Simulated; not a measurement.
# Ti2C3: one candidate structure

Aim: relax Ti2C3 from this start, A-type sesquioxide type (P-3m1, No. 164), and see where it ends.

Computed with an electronic-structure code (DFT PBE, scalar-relativistic, plane waves, PAW, unless a step's input says otherwise).

## (1) Starting point

It takes space group P-3m1 (No. 164, trigonal). The conventional cell has a = 3.349 Å, b = 3.349 Å, c = 5.211 Å, α = 90.00°, β = 90.00°, γ = 120.00°. Ti (site symmetry 3m) is surrounded by 7 C at 2.02 to 2.32 Å. Around C (site symmetry -3m) lie 6 Ti at 2.32 Å. Around C (site symmetry 3m) lie 4 Ti at 2.02 to 2.08 Å.

Structure file:

```
Ti C
1.0
     3.34921    0.00000    0.00000
    -1.67460    2.90050    0.00000
     0.00000    0.00000    5.21082
Ti C
2 3
Direct
  0.33333 0.66667 0.24500
  0.66667 0.33333 0.75500
  0.00000 0.00000 0.00000
  0.33333 0.66667 0.64500
  0.66667 0.33333 0.35500
```

## (2) Probe: one point at the start

The input, input.yaml:

```yaml
crystal:
  lattice:
    - [3.349206113, 0.0, 0.0]
    - [-1.6746030565, 2.9004975764, 0.0]
    - [0.0, 0.0, 5.2108206784]
  atoms:
    - { symbol: Ti, position: [0.3333333333, 0.6666666667, 0.245] }
    - { symbol: Ti, position: [0.6666666667, 0.3333333333, 0.755] }
    - { symbol: C, position: [0.0, 0.0, 0.0] }
    - { symbol: C, position: [0.3333333333, 0.6666666667, 0.645] }
    - { symbol: C, position: [0.6666666667, 0.3333333333, 0.355] }
basis:
  ecutwfc: 420
kpoints:
  mp_grid: { grid: [6, 6, 4] }
hamiltonian:
  xc: pbe
scf:
  occupations: { method: gaussian, width: 0.1 }
  lower_state_search: "off"
output:
  forces: true
  stress: true
  eigenvalues: true
```

Launch:

```console
$ dft run input.yaml --threads 1 --pin off --max-ram 2560MiB --backend cpu --events-out ev --progress --plain --runs-dir out
```

Output, cut to the lines that bear on the results:

```text
Warning: RAYON_NUM_THREADS=1 ignored (pool sized by the plan → 1); use --threads N
[...]
Pseudopotentials: kind: paw
Pseudopotential: Ti, paw, valence charge 12, recommended cutoff 420 eV (normal), Ti.paw
Pseudopotential: C, paw, valence charge 4, recommended cutoff 420 eV (normal), C.paw
Functional definition: PBE
[...]
Crystal: 5 atoms, lattice volume = 50.620 Å³
Basis set: ecut = 420 eV, 977 PW (Γ), exchange–correlation on 48×48×72 points (8 copies of the dense FFT grid, shifted against one another)
Bands: 23, of which v1, the nominal top of the filled ones, is band 18 counted from 1 (17 counted from 0)
Symmetry: 12 space group operations
Space group: P-3m1 (ITA 164), of the structure as read, at distance tolerance 3.7e-5 Å
[...]
SCF converged after 8 iterations
Free energy (F): -5748.644133 eV
[...]
E sigma→0 (E₀):  -5748.637830 eV
Entropy (-TS):   -0.012605 eV (-2.521 meV/atom)
Fermi energy:    12.924027 eV
[...]
--- Forces (eV/Å), atoms counted from 1 ---
  atom   1  Ti    -0.00000000     0.00000000    -1.81841373
  atom   2  Ti     0.00000000    -0.00000000     1.81841373
  atom   3  C     -0.00000000    -0.00000000     0.00000000
  atom   4  C      0.00000000     0.00000000     0.10361575
  atom   5  C      0.00000000    -0.00000000    -0.10361575
[...]
--- Stress (GPa, compression-positive) ---
        8.612354       0.000000       0.000000
        0.000000       8.612354      -0.000000
        0.000000      -0.000000      11.308681
  P = ⅓ Tr σ = 9.5111 GPa (95.111 kbar)
--- Band table (eV; the first three rows and the last of 24) ---
[... band rows left out ...]
[...]
```

Wall time 4.5 s (1 thread of Intel Xeon Platinum 8259CL at 2.50GHz (Skylake/Cascade Lake), shared host); peak memory 0.38 GiB.

Read-out: pressure 9.5 GPa, largest force 1.82 eV/Å, gap on this mesh none (metal). Stress or forces are large, so a loose relaxation on a coarse mesh comes first.

## (3) Coarse relaxation

Edit input.yaml of step 2 so:

```diff
@@ -24 +24,6 @@
   eigenvalues: true
+relax:
+  adjacent_minimum: "off"
+  f_tol: 0.04
+  max_steps: 70
+  cell: { stress_tol: 0.4 }
```

Launch:

```console
$ dft run input.yaml --threads 1 --pin off --max-ram 2560MiB --backend cpu --events-out ev --progress --plain --runs-dir out
```

Output:

```text
Warning: RAYON_NUM_THREADS=1 ignored (pool sized by the plan → 1); use --threads N
Engine: dft, x86_64-unknown-linux-gnu
[... 4 set-up lines as earlier in the session ...]
  parameter kappa = 0.804
  parameter beta = 0.06672455060314922
  exchange = pbe_x(kappa = kappa, mu = beta*pi^2/3)
  correlation = pbe_c(beta = beta)
Crystal: 5 atoms, lattice volume = 50.620 Å³
Basis set: ecut = 420 eV, 977 PW (Γ), exchange–correlation on 48×48×72 points (8 copies of the dense FFT grid, shifted against one another)
Bands: 23, of which v1, the nominal top of the filled ones, is band 18 counted from 1 (17 counted from 0)
[... 2 set-up lines as earlier in the session ...]
k-points: 24 of 144
Non-local potential: Ti, projectors of the file, l = 0: 3, l = 1: 2, l = 2: 3, l = 3: 1
Non-local potential: C, projectors of the file, l = 0: 2, l = 1: 2, l = 2: 1
PAW form: soft (Blöchl's): semilocal exchange-correlation on the pseudo side does not see the compensation charge
PAW one-centre angular grid: Ti, 590 points (default); XC on 64 Gauss nodes
PAW one-centre angular grid: C, 110 points (default); XC on 64 Gauss nodes
Initial density: superposition of atomic densities (neutral atoms: chi_scale 0, normalization atom), corrected by the library's trained network
Initial wavefunctions: pseudopotential atomic-orbital guess
Functional: x = pbe(κ = 0.804, μ = 0.2195149727645171), c = pbe(β = 0.06672455060314922)
SCF iter   1: F=—  HF=-5748.662619 eV  |F-HF|=—  |Δ(HF+E_count)|=         —  Δρ=1.10e-2  dr2=1.10e-1  ethr=1.77e-3  ⟨swp⟩=4.3  Hψ=2321  notcnv=0
preconditioner: auto → Kerker (q_TF=auto, 2.578 Å⁻¹)  [metal: Δε(μ)=0.062 eV  Ē_g=6.699 eV  σ=0.100 eV  W_gap=0.33  n_scr=22 (ndim 8)  ℏωp=23.3 eV  f_vac=0.000  D(μ)=1.94/eV (n_scr^D=22)]
SCF iter   2: F=—  HF=-5748.650112 eV  |F-HF|=—  |Δ(HF+E_count)|=   1.25e-2  Δρ=5.58e-3  dr2=3.32e-2  ethr=3.05e-4  ⟨swp⟩=1.0  Hψ=744  notcnv=0
SCF iter   3: F=—  HF=-5748.644884 eV  |F-HF|=—  |Δ(HF+E_count)|=   5.23e-3  Δρ=1.38e-3  dr2=3.03e-3  ethr=9.22e-5  ⟨swp⟩=2.2  Hψ=699  notcnv=0
SCF iter   4: F=—  HF=-5748.644195 eV  |F-HF|=—  |Δ(HF+E_count)|=   6.89e-4  Δρ=6.14e-4  dr2=3.05e-4  ethr=8.41e-6  ⟨swp⟩=2.1  Hψ=710  notcnv=0
SCF iter   5: F=—  HF=-5748.644128 eV  |F-HF|=—  |Δ(HF+E_count)|=   6.76e-5  Δρ=1.51e-4  dr2=2.10e-5  ethr=8.47e-7  ⟨swp⟩=2.1  Hψ=788  notcnv=0
SCF iter   6: F=—  HF=-5748.644132 eV  |F-HF|=—  |Δ(HF+E_count)|=   4.61e-6  Δρ=5.03e-5  dr2=1.68e-6  ethr=5.85e-8  ⟨swp⟩=2.0  Hψ=751  notcnv=0
SCF iter   7: F=—  HF=-5748.644133 eV  |F-HF|=—  |Δ(HF+E_count)|=   4.45e-7  Δρ=1.59e-5  dr2=1.24e-7  ethr=4.65e-9  ⟨swp⟩=2.4  Hψ=875  notcnv=0
SCF iter   8: F=-5748.644133 eV  HF=-5748.644133 eV  |F-HF|=3.99e-9  |Δ(HF+E_count)|=   8.77e-8  Δρ=4.90e-6  dr2=1.51e-8  ethr=2.78e-10  ⟨swp⟩=5.6  Hψ=1894  notcnv=0
SCF 1 converged in 8 iterations: F = -5748.644133 eV  dr2 = 1.51e-8
relax step   1: F+E_penalty+E_count = -5748.64413287 eV  Δ(F+E_penalty+E_count) = +0.000e0 eV  max|allowed force component| = 1.818e0 eV/Å  Δτ_max = 0.0000 Å  P = +9.511 GPa  Ω = 50.620 Å³  (8 SCF iters, dr2 threshold 1.00e-7 eV, accepted)
Crystal: 5 atoms, lattice volume = 51.353 Å³
Basis set: ecut = 420 eV, 1001 PW (Γ), exchange–correlation on 48×48×72 points (8 copies of the dense FFT grid, shifted against one another)
Initial density: handed on by an earlier stage of this run
Initial wavefunctions: those handed on with the density
iter 1 solved again at ethr=1.23e-3 eV; its pass at ethr=3.10e-3 eV (dr2=4.42e-1 eV) is discarded
SCF iter   1: F=—  HF=-5748.882016 eV  |F-HF|=—  |Δ(HF+E_count)|=         —  Δρ=1.90e-2  dr2=4.47e-1  ethr=1.23e-3  ⟨swp⟩=1.0  Hψ=3097  notcnv=0
preconditioner: auto → Kerker (q_TF=auto, 2.571 Å⁻¹)  [metal: Δε(μ)=0.024 eV  Ē_g=6.632 eV  σ=0.100 eV  W_gap=0.14  n_scr=22 (ndim 8)  ℏωp=23.2 eV  f_vac=0.000  D(μ)=1.76/eV (n_scr^D=22)]
SCF iter   2: F=—  HF=-5748.833538 eV  |F-HF|=—  |Δ(HF+E_count)|=   4.85e-2  Δρ=8.80e-3  dr2=1.12e-1  ethr=1.23e-3  ⟨swp⟩=1.9  Hψ=613  notcnv=0
SCF iter   3: F=—  HF=-5748.816849 eV  |F-HF|=—  |Δ(HF+E_count)|=   1.67e-2  Δρ=1.64e-3  dr2=3.92e-3  ethr=3.11e-4  ⟨swp⟩=2.0  Hψ=765  notcnv=0
SCF iter   4: F=—  HF=-5748.816098 eV  |F-HF|=—  |Δ(HF+E_count)|=   7.51e-4  Δρ=7.62e-4  dr2=5.29e-4  ethr=1.09e-5  ⟨swp⟩=1.8  Hψ=679  notcnv=0
SCF iter   5: F=—  HF=-5748.815949 eV  |F-HF|=—  |Δ(HF+E_count)|=   1.49e-4  Δρ=1.72e-4  dr2=2.62e-5  ethr=1.47e-6  ⟨swp⟩=2.0  Hψ=768  notcnv=0
SCF iter   6: F=—  HF=-5748.815991 eV  |F-HF|=—  |Δ(HF+E_count)|=   4.24e-5  Δρ=4.75e-5  dr2=1.43e-6  ethr=7.29e-8  ⟨swp⟩=2.0  Hψ=742  notcnv=0
SCF iter   7: F=-5748.815992 eV  HF=-5748.815992 eV  |F-HF|=1.77e-8  |Δ(HF+E_count)|=   2.85e-7  Δρ=1.66e-5  dr2=1.69e-7  ethr=1.39e-9  ⟨swp⟩=5.2  Hψ=2382  notcnv=0
SCF 2 converged in 7 iterations: F = -5748.815992 eV  dr2 = 1.69e-7
relax step   2: F+E_penalty+E_count = -5748.81599174 eV  Δ(F+E_penalty+E_count) = -1.719e-1 eV  max|allowed force component| = 9.595e-1 eV/Å  Δτ_max = 0.0555 Å  P = +3.850 GPa  Ω = 51.353 Å³  energy of the carried Pulay correction = -1.355e-3 eV  (7 SCF iters, dr2 threshold 5.00e-7 eV, accepted)
Crystal: 5 atoms, lattice volume = 52.905 Å³
Basis set: ecut = 420 eV, 1063 PW (Γ), exchange–correlation on 48×48×72 points (8 copies of the dense FFT grid, shifted against one another)
SCF iter   1: F=—  HF=-5749.354902 eV  |F-HF|=—  |Δ(HF+E_count)|=         —  Δρ=3.59e-2  dr2=1.72e0  ethr=3.10e-3  ⟨swp⟩=7.0  Hψ=2892  notcnv=0
preconditioner: auto → Kerker (q_TF=auto, 2.559 Å⁻¹)  [metal: Δε(μ)=0.008 eV  Ē_g=6.537 eV  σ=0.100 eV  W_gap=0.04  n_scr=22 (ndim 8)  ℏωp=22.8 eV  f_vac=0.000  D(μ)=2.55/eV (n_scr^D=22)]
SCF iter   2: F=—  HF=-5749.177065 eV  |F-HF|=—  |Δ(HF+E_count)|=   1.78e-1  Δρ=1.74e-2  dr2=4.49e-1  ethr=3.10e-3  ⟨swp⟩=1.6  Hψ=770  notcnv=0  defer=1
SCF iter   3: F=—  HF=-5749.111836 eV  |F-HF|=—  |Δ(HF+E_count)|=   6.52e-2  Δρ=2.92e-3  dr2=1.21e-2  ethr=1.25e-3  ⟨swp⟩=2.0  Hψ=773  notcnv=0  defer=7
SCF iter   4: F=—  HF=-5749.109516 eV  |F-HF|=—  |Δ(HF+E_count)|=   2.32e-3  Δρ=1.18e-3  dr2=1.49e-3  ethr=3.36e-5  ⟨swp⟩=1.9  Hψ=718  notcnv=0  defer=7
SCF iter   5: F=—  HF=-5749.109157 eV  |F-HF|=—  |Δ(HF+E_count)|=   3.59e-4  Δρ=3.39e-4  dr2=1.00e-4  ethr=4.14e-6  ⟨swp⟩=2.0  Hψ=720  notcnv=0  defer=7
SCF iter   6: F=—  HF=-5749.109188 eV  |F-HF|=—  |Δ(HF+E_count)|=   3.11e-5  Δρ=1.01e-4  dr2=7.08e-6  ethr=2.79e-7  ⟨swp⟩=2.0  Hψ=754  notcnv=0  defer=7
SCF iter   7: F=—  HF=-5749.109188 eV  |F-HF|=—  |Δ(HF+E_count)|=   2.81e-8  Δρ=3.37e-5  dr2=7.99e-7  ethr=1.97e-8  ⟨swp⟩=2.0  Hψ=859  notcnv=0  defer=7
SCF iter   8: F=-5749.109189 eV  HF=-5749.109189 eV  |F-HF|=7.31e-9  |Δ(HF+E_count)|=   3.17e-7  Δρ=1.28e-5  dr2=1.25e-7  ethr=1.39e-9  ⟨swp⟩=6.2  Hψ=2377  notcnv=0
SCF 3 converged in 8 iterations: F = -5749.109189 eV  dr2 = 1.25e-7
relax step   3: F+E_penalty+E_count = -5749.10918862 eV  Δ(F+E_penalty+E_count) = -2.932e-1 eV  max|allowed force component| = 4.617e-1 eV/Å  Δτ_max = 0.0797 Å  P = -4.543 GPa  Ω = 52.905 Å³  energy of the carried Pulay correction = -4.160e-3 eV  (8 SCF iters, dr2 threshold 5.00e-7 eV, accepted)
[... from here on, the SCF cycles and remarks between the steps are left out ...]
relax step   4: F+E_penalty+E_count = -5749.67789258 eV  Δ(F+E_penalty+E_count) = -5.687e-1 eV  max|allowed force component| = 1.727e0 eV/Å  Δτ_max = 0.0621 Å  P = -9.411 GPa  Ω = 53.170 Å³  energy of the carried Pulay correction = -4.631e-3 eV  (8 SCF iters, dr2 threshold 5.00e-7 eV, accepted)
relax step   5: F+E_penalty+E_count = -5750.52783928 eV  Δ(F+E_penalty+E_count) = -8.499e-1 eV  max|allowed force component| = 2.703e0 eV/Å  Δτ_max = 0.0826 Å  P = -14.289 GPa  Ω = 52.523 Å³  energy of the carried Pulay correction = -3.479e-3 eV  (8 SCF iters, dr2 threshold 5.00e-7 eV, accepted)
relax step   6: F+E_penalty+E_count = -5752.03683666 eV  Δ(F+E_penalty+E_count) = -1.509e0 eV  max|allowed force component| = 2.682e0 eV/Å  Δτ_max = 0.1599 Å  P = -15.744 GPa  Ω = 49.669 Å³  energy of the carried Pulay correction = +1.787e-3 eV  (7 SCF iters, dr2 threshold 5.00e-7 eV, accepted)
relax step   7: F+E_penalty+E_count = -5753.06744975 eV  Δ(F+E_penalty+E_count) = -1.031e0 eV  max|allowed force component| = 5.117e-1 eV/Å  Δτ_max = 0.1947 Å  P = -2.747 GPa  Ω = 45.795 Å³  energy of the carried Pulay correction = +9.432e-3 eV  (8 SCF iters, dr2 threshold 5.00e-7 eV, accepted)
relax step   8: F+E_penalty+E_count = -5751.97599465 eV  Δ(F+E_penalty+E_count) = +1.091e0 eV  max|allowed force component| = 5.785e0 eV/Å  Δτ_max = 0.1562 Å  P = +18.544 GPa  Ω = 43.682 Å³  energy of the carried Pulay correction = +1.387e-2 eV  (8 SCF iters, dr2 threshold 5.00e-7 eV, rejected (line search))
relax step   9: F+E_penalty+E_count = -5753.08232483 eV  Δ(F+E_penalty+E_count) = -1.488e-2 eV  max|allowed force component| = 8.338e-2 eV/Å  Δτ_max = 0.0156 Å  P = -1.573 GPa  Ω = 45.363 Å³  energy of the carried Pulay correction = +1.032e-2 eV  (10 SCF iters, accepted)
relax step  10: F+E_penalty+E_count = -5753.08504662 eV  Δ(F+E_penalty+E_count) = -2.722e-3 eV  max|allowed force component| = 2.035e-2 eV/Å  Δτ_max = 0.0016 Å  P = -0.081 GPa  Ω = 45.174 Å³  energy of the carried Pulay correction = +1.072e-2 eV  (6 SCF iters, dr2 threshold 5.00e-7 eV, accepted)
relax step  11: F+E_penalty+E_count = -5753.16745564 eV  Δ(F+E_penalty+E_count) = -8.241e-2 eV  max|allowed force component| = 8.237e-2 eV/Å  Δτ_max = 0.0000 Å  P = +1.821 GPa  Ω = 45.174 Å³  stress off target by 5.07e0 GPa  SCF on the basis re-selected at this cell (its energy is not comparable with the rows above)  (7 SCF iters)
relax step  12: F+E_penalty+E_count = -5753.17475696 eV  Δ(F+E_penalty+E_count) = -7.301e-3 eV  max|allowed force component| = 6.470e-2 eV/Å  Δτ_max = 0.0102 Å  P = +0.846 GPa  Ω = 45.279 Å³  energy of the carried Pulay correction = -3.899e-4 eV  (6 SCF iters, dr2 threshold 5.00e-7 eV, accepted)
relax step  13: F+E_penalty+E_count = -5753.17470709 eV  Δ(F+E_penalty+E_count) = +4.987e-5 eV  max|allowed force component| = 2.063e-2 eV/Å  Δτ_max = 0.0032 Å  P = -0.448 GPa  Ω = 45.489 Å³  energy of the carried Pulay correction = -8.764e-4 eV  (6 SCF iters, dr2 threshold 5.00e-7 eV, accepted)
relax step  14: F+E_penalty+E_count = -5753.17501171 eV  Δ(F+E_penalty+E_count) = -3.046e-4 eV  max|allowed force component| = 7.313e-5 eV/Å  Δτ_max = 0.0007 Å  P = +0.000 GPa  Ω = 45.413 Å³  energy of the carried Pulay correction = -6.982e-4 eV  (6 SCF iters, dr2 threshold 5.00e-7 eV, accepted)
iter 1 solved again at ethr=4.04e-9 eV; its pass at ethr=3.10e-3 eV (dr2=1.46e-6 eV) is discarded
SCF iter   1: F=—  HF=-5753.175938 eV  |F-HF|=—  |Δ(HF+E_count)|=         —  Δρ=1.53e-4  dr2=4.58e-7  ethr=4.04e-9  ⟨swp⟩=3.3  Hψ=3867  notcnv=0
SCF iter   2: F=—  HF=-5753.175949 eV  |F-HF|=—  |Δ(HF+E_count)|=   1.02e-5  Δρ=7.81e-5  dr2=1.14e-7  ethr=1.27e-9  ⟨swp⟩=2.0  Hψ=880  notcnv=0
iter 3 did not close the SCF: its close was put off for the readings that it lacked (scf_convergence_deferred on its scf_iter line)
SCF iter   3: F=-5753.175956 eV  HF=-5753.175956 eV  |F-HF|=7.99e-9  |Δ(HF+E_count)|=   7.50e-6  Δρ=3.95e-6  dr2=1.26e-9  ethr=3.18e-10  ⟨swp⟩=2.0  Hψ=760  notcnv=0
iter 4 did not close the SCF: its close was put off for the readings that it lacked (scf_convergence_deferred on its scf_iter line)
SCF iter   4: F=-5753.175956 eV  HF=-5753.175956 eV  |F-HF|=5.42e-10  |Δ(HF+E_count)|=   7.98e-9  Δρ=9.54e-7  dr2=9.05e-11  ethr=3.49e-12  ⟨swp⟩=2.1  Hψ=925  notcnv=0
iter 5 did not close the SCF: its close was put off for the readings that it lacked (scf_convergence_deferred on its scf_iter line)
SCF iter   5: F=-5753.175956 eV  HF=-5753.175956 eV  |F-HF|=0.00e0  |Δ(HF+E_count)|=  5.69e-10  Δρ=1.27e-7  dr2=9.22e-12  ethr=1.00e-12  ⟨swp⟩=1.0  Hψ=552  notcnv=0
SCF iter   6: F=-5753.175956 eV  HF=-5753.175956 eV  |F-HF|=1.82e-12  |Δ(HF+E_count)|=  6.37e-12  Δρ=3.49e-8  dr2=2.17e-12  ethr=1.00e-12  ⟨swp⟩=1.5  Hψ=1222  notcnv=0
SCF 15 converged in 6 iterations: F = -5753.175956 eV  dr2 = 2.17e-12
relax step  15: F+E_penalty+E_count = -5753.17595615 eV  Δ(F+E_penalty+E_count) = -9.444e-4 eV  max|allowed force component| = 2.631e-5 eV/Å  Δτ_max = 0.0000 Å  P = +0.018 GPa  Ω = 45.413 Å³  stress off target by 6.42e-2 GPa  SCF on the basis re-selected at this cell (its energy is not comparable with the rows above)  (6 SCF iters)
basis re-selected at this cell: Δ(F+E_penalty+E_count) = -9.444e-4 eV, ΔP = +0.018 GPa vs the last step (what re-selecting the basis moved, of the pressure what is left beyond the Pulay correction that the steps carried, after the strain that the cell walked since its last selection, with what the two solves' SCF thresholds leave and, on support functions, any second-order correction that the steps lacked; it is no measure of the basis error at this ecutwfc). This SCF's stress stands 6.42e-2 GPa from its target on what of the cell is left free (relax.cell.stress_tol is 4.00e-1 GPa) and its largest allowed force component is 2.63e-5 eV/Å (relax.f_tol is 4.00e-2 eV/Å): within both
SCF converged after 6 iterations
Free energy (F): -5753.175956 eV
Harris-Foulkes:  -5753.175956 eV  (|F-HF|=1.82e-12)
Internal energy: -5753.169029 eV  (E = F + TS)
E sigma→0 (E₀):  -5753.172493 eV
Entropy (-TS):   -0.006927 eV (-1.385 meV/atom)
Fermi energy:    15.881950 eV
--- Per-component energies (eV) ---
  E_band       = -180.014209
  E_kinetic    = 817.509109
  E_local      = -1724.447913  (includes V_loc(G=0)·N_el)
  E_nonlocal   = 92.010859
  E_hartree    = 711.597326
  E_xc         = -342.912379
  E_vxc        = -428.000095  (∫ρ·V_xc dr)
  E_paw        = -2391.611186  (= ΣΔE_a)
  E_vpaw       = -360.281083  (= ΣTr[D̂ρ^β])
  E_aug_tail   = 0.000233  (compensation charges beyond the density's cutoff)
  E_ewald      = -2915.315078
  E_smearing   = -0.006927  (= −TS)
  E_closure    = -0.000000  (closes the sum)
  Σ components = -5753.175956   (vs F -5753.175956, Δ=0.00e0)
--- Forces (eV/Å), atoms counted from 1 ---
  atom   1  Ti    -0.00000000     0.00000000    -0.00000676
  atom   2  Ti     0.00000000    -0.00000000     0.00000676
  atom   3  C      0.00000000     0.00000000     0.00000000
  atom   4  C      0.00000000    -0.00000000    -0.00002631
  atom   5  C      0.00000000     0.00000000     0.00002631
  max |Σ_I F_I| component: 1.85e-17 eV/Å
--- Stress (GPa, compression-positive) ---
       -0.004782       0.000000      -0.000000
        0.000000      -0.004782      -0.000000
       -0.000000      -0.000000       0.064215
  P = ⅓ Tr σ = 0.0182 GPa (0.182 kbar)
--- Band table (eV; the first three rows and the last of 24) ---
  k-point 0: bands = ["-40.8930", "-40.8274", "-17.5438", "-17.1023", "-16.8426", "-16.8426", "-16.8104", "-16.8104", "-2.0080", "4.1597", "7.2529", "11.3112", "11.8379", "11.8379", "13.4812", "13.4812", "13.6338", "16.5071", "16.5071", "16.7958", "17.7771", "17.7771", "18.1548"]
  k-point 1: bands = ["-40.8927", "-40.8277", "-17.5295", "-17.1182", "-16.8422", "-16.8422", "-16.8108", "-16.8108", "-1.9738", "3.9285", "7.7478", "10.6740", "11.7661", "11.7661", "13.6837", "13.6837", "14.0600", "16.3194", "16.3194", "16.9285", "17.7849", "17.7849", "18.0326"]
  k-point 2: bands = ["-40.8924", "-40.8280", "-17.5140", "-17.1352", "-16.8418", "-16.8418", "-16.8112", "-16.8112", "-1.9387", "3.7286", "8.3928", "9.9488", "11.7042", "11.7042", "13.9007", "13.9007", "14.3870", "16.1334", "16.1334", "17.1035", "17.5071", "17.5071", "18.2561"]
  k-point 23: bands = ["-40.7419", "-40.7419", "-17.3740", "-17.3438", "-17.3438", "-17.2392", "-17.0934", "-17.0934", "2.9761", "2.9761", "5.8625", "6.7695", "11.1696", "11.1696", "11.6597", "11.6597", "12.4852", "14.8966", "17.7971", "17.8455", "17.8455", "18.8212", "18.8212"]
--- Relaxed structure (13 steps of the walk, 12 accepted, 2 SCFs on fresh bases) ---
  F+E_penalty+E_count = -5753.17595615 eV   max|allowed force component| = 2.631e-5 eV/Å   (the final SCF, on the basis selected at the relaxed cell)
  cell:  # Å, volume = 45.4132 Å³
    - [2.870961879125842, 1.0694785842154057e-32, 9.684579736606131e-18]
    - [-1.435480939562921, 2.4863259206196884, -4.842289868302976e-18]
    - [1.5067632940524155e-17, 1.5519838961657273e-31, 6.3620425385754364]
  atoms:
    - { symbol: Ti, position: [0.3333333333333333, 0.6666666666666666, 0.19037356277465664] }
    - { symbol: Ti, position: [0.6666666666666666, 0.3333333333333333, 0.8096264372253432] }
    - { symbol: C, position: [-7.405849623981679e-34, 5.511198722786791e-34, -1.165177721637336e-19] }
    - { symbol: C, position: [0.3333333333333333, 0.6666666666666666, 0.5400780308585478] }
    - { symbol: C, position: [0.6666666666666666, 0.3333333333333333, 0.45992196914145217] }
```

Run time: 49 s. Hardware: 1 thread of Intel Xeon Platinum 8259CL at 2.50GHz (Skylake/Cascade Lake), shared host; peak memory 0.38 GiB.

Relaxation path:

| step | E - E(step 1) (eV/cell) | largest force component (eV/Å) | pressure (GPa) | volume (Å³) |
| --- | --- | --- | --- | --- |
| 1 | 0.0000 | 1.8184 | 9.51 | 50.62 |
| 2 | -0.1719 | 0.9595 | 3.85 | 51.35 |
| 3 | -0.4651 | 0.4617 | -4.54 | 52.90 |
| 4 | -1.0338 | 1.7265 | -9.41 | 53.17 |
| 5 | -1.8837 | 2.7030 | -14.29 | 52.52 |
| 6 | -3.3927 | 2.6816 | -15.74 | 49.67 |
| 7 | -4.4233 | 0.5117 | -2.75 | 45.80 |
| 8 | -3.3319 | 5.7848 | 18.54 | 43.68 |
| 9 | -4.4382 | 0.0834 | -1.57 | 45.36 |
| 10 | -4.4409 | 0.0204 | -0.08 | 45.17 |
| 11 | -4.5233 | 0.0824 | 1.82 | 45.17 |
| 12 | -4.5306 | 0.0647 | 0.85 | 45.28 |
| 13 | -4.5306 | 0.0206 | -0.45 | 45.49 |
| 14 | -4.5309 | 0.0001 | 0.00 | 45.41 |
| 15 | -4.5318 | 0.0000 | 0.02 | 45.41 |

Step 1 is the start. Steps 11, 15 each repeat the geometry before them on a plane-wave basis chosen anew, so the energy can jump there without any move. Step 8 was tried and not accepted.

|  | before | after | change |
| --- | --- | --- | --- |
| a (Å) | 3.349 | 2.871 | -14.3 % |
| b (Å) | 3.349 | 2.871 | -14.3 % |
| c (Å) | 5.211 | 6.362 | +22.1 % |
| volume (Å³/atom) | 10.12 | 9.08 | -10.3 % |
| shortest distance (Å) | 2.017 | 1.734 | -14.0 % |
| space group (0.01 Å) | P-3m1 | P-3m1 | same |

Forces and stress were held to the start's 12 operations: a distortion of lower symmetry was not tested.

(Part 1 of 3 ends here.)
